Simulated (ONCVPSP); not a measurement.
**Pseudopotential generation for O: ONCV, PBE**

Task: generate the file, and judge it by its errors in other configurations, its logarithmic derivatives, its ghosts and its cutoff.

Method: ONCVPSP 4.0.1.1 (patched build), PBE, scalar-relativistic.

**1. Starting point**

Typed settings, in words:

- element: oxygen (O, Z = 8)
- type: optimised norm-conserving Vanderbilt (ONCV)
- frozen core: [He]
- valence charge: 6
- reference configuration: 2s2 2p4
- partial waves: 2s: rc 0.95 bohr, ncon 4, nbas 9, qcut 5.8 1/bohr, 2 projectors, debl 2.2 Ha; 2p: rc 1.35 bohr, ncon 4, nbas 8, qcut 10.7 1/bohr, 2 projectors, debl 0.9 Ha; d scattering state at 0.32 Ha: rc 1.25 bohr, ncon 4, nbas 9, qcut 8.8 1/bohr, 2 projectors, debl 1.1 Ha
- local potential: polynomial inside 0.65 bohr (lpopt 4, dvloc0 -1 Ha)
- core correction: Teter function, fcfact 2.75, rcfact 1.3

An earlier all-electron run gives the scale for the radii.

All-electron outer shells of the reference configuration (PBE, scalar-relativistic, ld1.x):

| shell | level (eV) | outermost node (bohr) | outermost maximum (bohr) |
| --- | --- | --- | --- |
| 1s | -514.70 | – | 0.13 |
| 2s | -23.96 | 0.28 | 0.87 |
| 2p | -9.03 | – | 0.82 |

**2. The generation run**

Contents of O.dat:

```
# ATOM AND REFERENCE CONFIGURATION
# atsym  z   nc   nv     iexc    psfile
  O 8.00    1    2        4      upf
#
#   n    l    f
    1    0    2.00
    2    0    2.00
    2    1    4.00
#
# PSEUDOPOTENTIAL AND OPTIMIZATION
# lmax
    2
#
#   l,   rc,      ep,       ncon, nbas, qcut
    0    0.95    0.00    4    9    5.80
    1    1.35    0.00    4    8   10.70
    2    1.25    0.32    4    9    8.80
#
# LOCAL POTENTIAL
# lloc, lpopt,  rc(5),   dvloc0
    4    4    0.65   -1.00
#
# VANDERBILT-KLEINMAN-BYLANDER PROJECTORs
# l, nproj, debl
    0    2    2.20
    1    2    0.90
    2    2    1.10
#
# MODEL CORE CHARGE
# icmod, fcfact, rcfact
    3    2.75    1.30
#
# LOG DERIVATIVE ANALYSIS
# epsh1, epsh2, depsh
   -2.00    5.00    0.02
#
# OUTPUT GRID
# rlmax, drl
    6.00    0.01
#
# TEST CONFIGURATIONS
# ncnf
    4
# nvcnf
#   n    l    f
    2
    2    0    2.00
    2    1    3.00
#
    2
    2    0    2.00
    2    1    2.00
#
    2
    2    0    2.00
    2    1    1.00
#
    2
    2    0    2.00
    2    1    3.50
#
```

Started as:

```bash
$ oncvpsp.x < O.dat > O.out
```

Output in O.out (without the consistency checks and plot data):

```text
ONCVPSP  (Optimized Norm-Conservinng Vanderbilt PSeudopotential)
scalar-relativistic version 4.0.1.1, modified

#   n    l    f        energy (Ha)
    1    0    2.00    -1.8914769E+01
    2    0    2.00    -8.8057190E-01
    2    1    4.00    -3.3186936E-01

Reference configufation results
  iterations    20
  all-electron total energy (Ha)   -7.50018258D+01

Begin loop to  construct optimized pseudo wave functions
and semi-local pseudopoentials for all angular momenta

   Wellstate for l =  0  n =  3
     eigenvalue =   1.3194
     asymptotic potential =   1.8194
     half-point radius =  2.1972

Calculating optimized projector #   1

 for l=   0

    Fraction of norm inside rc  0.411930
    Optimizing pswf for qcut=   5.82 a_B^-1,  ecut=  16.93 Ha
    Residual kinetic energy error=  1.10D-02 Ha

    Energy error per electron        Cutoff
         Ha          eV             Ha
         0.01000     0.27211       17.51
         0.00100     0.02721      160.78
         0.00010     0.00272      263.20
         0.00001     0.00027      342.38

Calculating optimized projector #   2

 for l=   0

    Fraction of norm inside rc  0.119865
    Optimizing pswf for qcut=   5.82 a_B^-1,  ecut=  16.93 Ha
    Residual kinetic energy error=  7.21D-03 Ha

    Energy error per electron        Cutoff
         Ha          eV             Ha
         0.01000     0.27211       15.15
         0.00100     0.02721       45.24
         0.00010     0.00272      221.00
         0.00001     0.00027      348.87

   Wellstate for l =  1  n =  3
     eigenvalue =   0.5681
     asymptotic potential =   1.0681
     half-point radius =  3.8146

Calculating optimized projector #   1

 for l=   1

    Fraction of norm inside rc  0.638929
    Optimizing pswf for qcut=  10.69 a_B^-1,  ecut=  57.09 Ha
    Residual kinetic energy error=  2.94D-07 Ha

    Energy error per electron        Cutoff
         Ha          eV             Ha
         0.01000     0.27211       28.00
         0.00100     0.02721       37.06
         0.00010     0.00272       44.03
         0.00001     0.00027       49.74

Calculating optimized projector #   2

 for l=   1

    Fraction of norm inside rc  0.128050
    Optimizing pswf for qcut=  10.69 a_B^-1,  ecut=  57.09 Ha
    Residual kinetic energy error=  3.11D-07 Ha

    Energy error per electron        Cutoff
         Ha          eV             Ha
         0.01000     0.27211       24.83
         0.00100     0.02721       34.95
         0.00010     0.00272       43.07
         0.00001     0.00027       49.57

   Wellstate for l =  2  n =  3
     eigenvalue =   0.3200
     asymptotic potential =   0.8200
     half-point radius =  7.1685

   Wellstate for l =  2  n =  4
     eigenvalue =   1.4200
     asymptotic potential =   1.9200
     half-point radius =  4.2779

Calculating optimized projector #   1

 for l=   2

    Fraction of norm inside rc  0.002987
    Optimizing pswf for qcut=   8.80 a_B^-1,  ecut=  38.76 Ha
    Residual kinetic energy error=  7.51D-08 Ha

    Energy error per electron        Cutoff
         Ha          eV             Ha
         0.01000     0.27211        1.16
         0.00100     0.02721        4.72
         0.00010     0.00272       12.57
         0.00001     0.00027       22.16

Calculating optimized projector #   2

 for l=   2

    Fraction of norm inside rc  0.053113
    Optimizing pswf for qcut=   8.80 a_B^-1,  ecut=  38.76 Ha
    Residual kinetic energy error=  2.87D-06 Ha

    Energy error per electron        Cutoff
         Ha          eV             Ha
         0.01000     0.27211        8.38
         0.00100     0.02721       17.72
         0.00010     0.00272       27.25
         0.00001     0.00027       35.01

Construct Vanderbilt / Kleinmman-Bylander projectors

B matrix Hermiticity error, ll=   0
   1   2    1.5499E-04

  Orthonormal projector coefficients  2.5490E+01  6.7484E+00

B matrix Hermiticity error, ll=   1
   1   2    4.1458E-05

  Orthonormal projector coefficients -2.7620E+00 -1.0573E+00

B matrix Hermiticity error, ll=   2
   1   2    1.6532E-06

  Orthonormal projector coefficients -3.5131E+00 -1.8417E+00

Model core correction analysis
  based on d2Exc/dn_idn_j

d2excae - all-electron derivatives

   -5.340139D-02   -4.550065D-02
   -4.550282D-02   -4.343596D-02

d2excps - pseudofunction derivatives with no core correction

   -5.271909D-02   -4.713223D-02
   -4.713410D-02   -4.550820D-02

rms 2nd derivative error    1.587670E-03

rmatch, rhocmatch    0.3782   11.4831

Teter function model core charge with specified parameters

d2excps - pseudofunction derivatives with core correction

   -5.107193D-02   -4.692559D-02
   -4.692637D-02   -4.558799D-02

rms 2nd derivative error    1.878464E-03

Pseudoatom total energy  -15.759836

Diagnostic tests using Vanderbilt-Kleinman-Bylander pseudopotentials
  1 or more projectors used as specified by nproj input data

   l    rcore       rmatch      e in        delta e   norm test  slope test

   0   0.9502639   0.9791160  -0.8805719  -0.0000172   1.0000510   1.0000992
   0   0.9502639   0.9791160   1.3194281   0.0000049   1.0001913   1.0001913

   1   1.3524621   1.3935258  -0.3318694  -0.0000040   1.0000382   1.0000499
   1   1.3524621   1.3935258   0.5681306  -0.0000016   1.0001024   1.0001024

   2   1.2512710   1.2892623   0.3200000   0.0000113   1.0000459   1.0000459
   2   1.2512710   1.2892623   1.4200000   0.0000238   1.0000709   1.0000709

 Testing for bound ghosts
   n   l    E NL Schr. Eq   E Basis Diag.   E Cutoff

   1   0       -0.880589       -0.852610    384.55

   2   1       -0.331873       -0.324261    165.07

 Testing for highly-localized positive-energy ghosts
       l    <radius>/rc     E Basis Diag.   E Cutoff

Test configuration 0

   n   l     f        eae           eps        diff
   1   0  2.0000  -18.91476935
   2   0  2.0000   -0.88057190   -0.88058910   -1.72D-05
   2   1  4.0000   -0.33186936   -0.33187334   -3.99D-06

    Total energies and differences
      AE_ref= -7.50018258D+01  AE_tst= -7.50018258D+01  dif=  0.00D+00
      PS_ref= -1.57598364D+01  PS_tst= -1.57598364D+01  dif=  6.04D-14
      PSP excitation error= -6.04D-14

Test configuration 1

   n   l     f        eae           eps        diff
   1   0  2.0000  -19.60819054
   2   0  2.0000   -1.45761465   -1.45807480   -4.60D-04
   2   1  3.0000   -0.89851879   -0.89688398    1.63D-03

    Total energies and differences
      AE_ref= -7.50018258D+01  AE_tst= -7.43980121D+01  dif=  6.04D-01
      PS_ref= -1.57598364D+01  PS_tst= -1.51565619D+01  dif=  6.03D-01
      PSP excitation error=  5.39D-04

Test configuration 2

   n   l     f        eae           eps        diff
   1   0  2.0000  -20.49678569
   2   0  2.0000   -2.14418580   -2.14361696    5.69D-04
   2   1  2.0000   -1.58911092   -1.58092993    8.18D-03

    Total energies and differences
      AE_ref= -7.50018258D+01  AE_tst= -7.31637494D+01  dif=  1.84D+00
      PS_ref= -1.57598364D+01  PS_tst= -1.39265688D+01  dif=  1.83D+00
      PSP excitation error=  4.81D-03

Test configuration 3

   n   l     f        eae           eps        diff
   1   0  2.0000  -21.56493167
   2   0  2.0000   -2.92121457   -2.91528380    5.93D-03
   2   1  1.0000   -2.38713604   -2.36189391    2.52D-02

    Total energies and differences
      AE_ref= -7.50018258D+01  AE_tst= -7.11841145D+01  dif=  3.82D+00
      PS_ref= -1.57598364D+01  PS_tst= -1.19623768D+01  dif=  3.80D+00
      PSP excitation error=  2.03D-02

Test configuration 4

   n   l     f        eae           eps        diff
   1   0  2.0000  -19.23557616
   2   0  2.0000   -1.15363347   -1.15393810   -3.05D-04
   2   1  3.5000   -0.59818768   -0.59774210    4.46D-04

    Total energies and differences
      AE_ref= -7.50018258D+01  AE_tst= -7.47708363D+01  dif=  2.31D-01
      PS_ref= -1.57598364D+01  PS_tst= -1.55289218D+01  dif=  2.31D-01
      PSP excitation error=  7.49D-05
```

Run time: 6.2 s. Hardware: 1 thread of Intel Xeon Platinum 8259CL at 2.50GHz, shared host.

Partial waves on a coarse radial grid (AE all-electron, PS pseudo):

| r (bohr) | 2p AE | 2p PS | 2s AE | 2s PS |
| --- | --- | --- | --- | --- |
| 0.068 | 0.0540 | 0.0235 | -0.3862 | 0.0889 |
| 0.135 | 0.1659 | 0.0892 | -0.3955 | 0.1802 |
| 0.202 | 0.2943 | 0.1891 | -0.2393 | 0.2718 |
| 0.270 | 0.4202 | 0.3127 | -0.0201 | 0.3610 |
| 0.338 | 0.5316 | 0.4446 | 0.2046 | 0.4489 |
| 0.405 | 0.6235 | 0.5693 | 0.4053 | 0.5379 |
| 0.473 | 0.6987 | 0.6795 | 0.5770 | 0.6262 |
| 0.540 | 0.7557 | 0.7652 | 0.7119 | 0.7037 |
| 0.608 | 0.7977 | 0.8265 | 0.8152 | 0.7744 |
| 0.675 | 0.8250 | 0.8624 | 0.8867 | 0.8424 |
| 0.742 | 0.8405 | 0.8779 | 0.9324 | 0.9049 |
| 0.810 | 0.8460 | 0.8775 | 0.9567 | 0.9479 |
| 0.878 | 0.8432 | 0.8663 | 0.9629 | 0.9621 |
| 0.945 | 0.8339 | 0.8487 | 0.9551 | 0.9550 |
| 1.013 | 0.8193 | 0.8273 | 0.9361 | 0.9361 |
| 1.080 | 0.8010 | 0.8046 | 0.9094 | 0.9093 |
| 1.148 | 0.7794 | 0.7806 | 0.8762 | 0.8761 |
| 1.215 | 0.7560 | 0.7563 | 0.8394 | 0.8394 |
| 1.283 | 0.7308 | 0.7308 | 0.7994 | 0.7994 |
| 1.350 | 0.7049 | 0.7049 | 0.7585 | 0.7585 |
| 1.418 | 0.6781 | 0.6781 | 0.7164 | 0.7164 |
| 1.485 | 0.6515 | 0.6515 | 0.6750 | 0.6750 |
| 1.553 | 0.6246 | 0.6246 | 0.6337 | 0.6336 |
| 1.620 | 0.5984 | 0.5983 | 0.5940 | 0.5940 |
| 1.688 | 0.5722 | 0.5722 | 0.5551 | 0.5550 |
| 1.755 | 0.5470 | 0.5469 | 0.5183 | 0.5182 |

Densities times 4π (e/bohr³); a dash where the program caps the true core:

| r (bohr) | pseudo valence | true core | model core |
| --- | --- | --- | --- |
| 0.068 | 3.897 | – | 29.72 |
| 0.202 | 7.124 | – | 18.35 |
| 0.338 | 10.45 | 20.82 | 6.555 |
| 0.473 | 11.76 | 2.888 | 1.193 |
| 0.608 | 10.64 | 0.418 | 0.07138 |
| 0.742 | 8.575 | 0.06304 | 2.074e-05 |
| 0.878 | 6.296 | 0.009458 | 0.0003608 |
| 1.013 | 4.377 | 0.001466 | 9.622e-06 |
| 1.148 | 3.015 | 0.0002307 | 1.268e-05 |
| 1.283 | 2.074 | 3.675e-05 | 2.056e-06 |
| 1.418 | 1.426 | 5.965e-06 | 7.731e-07 |
| 1.553 | 0.98 | 9.888e-07 | 0 |
| 1.688 | 0.6758 | 1.953e-07 | 0 |

**3. Transferability, from the output's test configurations**

Excitation and ionisation energies from 2s2 2p4, with the error of the potential.

```tsv
valence configuration	charge	ΔE all-electron (eV)	error AE − PS (meV)
2s2 2p3	+1	16.431	+15
2s2 2p2	+2	50.017	+131
2s2 2p1	+3	103.887	+552
2s2 2p3.5	+0.5	6.286	+2.0
```

**4. Scattering by logarithmic derivatives**

Taken from the files of the generation run. The phase is arctan(r·R′/R) of the radial function R, unwrapped, with energies in Ha. A pole is an energy at which the radial function vanishes at the test radius. The pseudo phase is shifted by a multiple of π to meet the all-electron one at the reference energy. Levels narrower than the energy grid can be missing from the poles. The last column is the largest difference on the grid between −0.5 and +0.5 Ha.

| channel | radius (bohr) | reference (Ha) | poles AE | poles PS | window around the reference with phases within 0.05 rad (Ha) | largest difference near zero (rad) |
| --- | --- | --- | --- | --- | --- | --- |
| s | 0.96 | -0.88 | 4.29 | 4.29 | the whole range | 0.000 |
| p | 1.37 | -0.33 | 0.78 | 0.78 | the whole range | 0.000 |
| d | 1.27 | 0.32 | none | none | the whole range | 0.000 |

Phases (rad) along the scan:

| E (Ha) | s AE | s PS | p AE | p PS |
| --- | --- | --- | --- | --- |
| -1.98 | -0.376 | -0.376 | 0.833 | 0.833 |
| -1.62 | -0.575 | -0.575 | 0.627 | 0.627 |
| -1.26 | -0.746 | -0.746 | 0.265 | 0.265 |
| -0.90 | -0.887 | -0.887 | -0.300 | -0.300 |
| -0.54 | -1.003 | -1.003 | -0.841 | -0.841 |
| -0.18 | -1.097 | -1.097 | -1.176 | -1.176 |
| 0.18 | -1.174 | -1.174 | -1.374 | -1.374 |
| 0.54 | -1.238 | -1.238 | -1.504 | -1.504 |
| 0.90 | -1.292 | -1.292 | -1.602 | -1.602 |
| 1.26 | -1.338 | -1.338 | -1.687 | -1.687 |
| 1.62 | -1.378 | -1.378 | -1.769 | -1.769 |
| 1.98 | -1.413 | -1.413 | -1.858 | -1.858 |
| 2.34 | -1.444 | -1.444 | -1.969 | -1.969 |
| 2.70 | -1.471 | -1.471 | -2.121 | -2.121 |
| 3.06 | -1.497 | -1.497 | -2.355 | -2.355 |
| 3.42 | -1.520 | -1.520 | -2.732 | -2.731 |
| 3.78 | -1.542 | -1.542 | -3.250 | -3.248 |
| 4.14 | -1.562 | -1.562 | -3.718 | -3.717 |
| 4.50 | -1.582 | -1.582 | -4.022 | -4.020 |
| 4.86 | -1.601 | -1.601 | -4.206 | -4.205 |

**5. Plane-wave cutoff and ghosts**

Read off the output, the cutoffs (Ha) at which the residual kinetic energy of the hardest occupied pseudo-wave falls to 1 and 0.1 mHa per electron: 161 Ha and 263 Ha.

The program's own ghost test: no bound ghost flagged; no localised positive-energy state flagged.

Cutoff (Ha) at which the first wave of each channel reaches a given error (Ha per electron):

| error | s | p | d |
| --- | --- | --- | --- |
| 1.0e-02 | 17.5 | 28.0 | 1.2 |
| 3.2e-03 | 48.0 | 32.6 | 2.4 |
| 1.0e-03 | 160.8 | 37.1 | 4.7 |
| 3.2e-04 | 241.8 | 40.7 | 8.1 |
| 1.0e-04 | 263.2 | 44.0 | 12.6 |
| 3.2e-05 | 280.7 | 47.0 | 17.4 |
| 1.0e-05 | 342.4 | 49.7 | 22.2 |

**6. Summary of results**

| quantity | value |
| --- | --- |
| cutoffs for 1 and 0.1 mHa per electron, occupied waves | 161 Ha and 263 Ha |
| bound ghosts | none found |
| GHOST(+) flags | none at low energy |
| largest test error (AE − PS) | +552 meV, for 2s2 2p1 |
| largest phase difference near zero energy, channels read | 0.000 rad |
| rms error of d²Exc/dn², without and with the model core | 1.59 and 1.88 mHa |

In words: The worst unpolarised test, 2s2 2p1, is off by 552 meV on 103.9 eV; by total energies transferability rates as poor. That test lies far up in energy; among those under 40 eV, nearer to bonding, the largest error is 15 meV. It counts as very hard, with 161 Ha needed at the looser tolerance. At the looser tolerance the 2s wave is the slowest; 2p needs 37 Ha. It is free of bound ghosts as far as tested. Near zero energy the phases of the channels with partial waves agree within 0.001 rad. These are tests on the free atom; a crystal test is still owed.
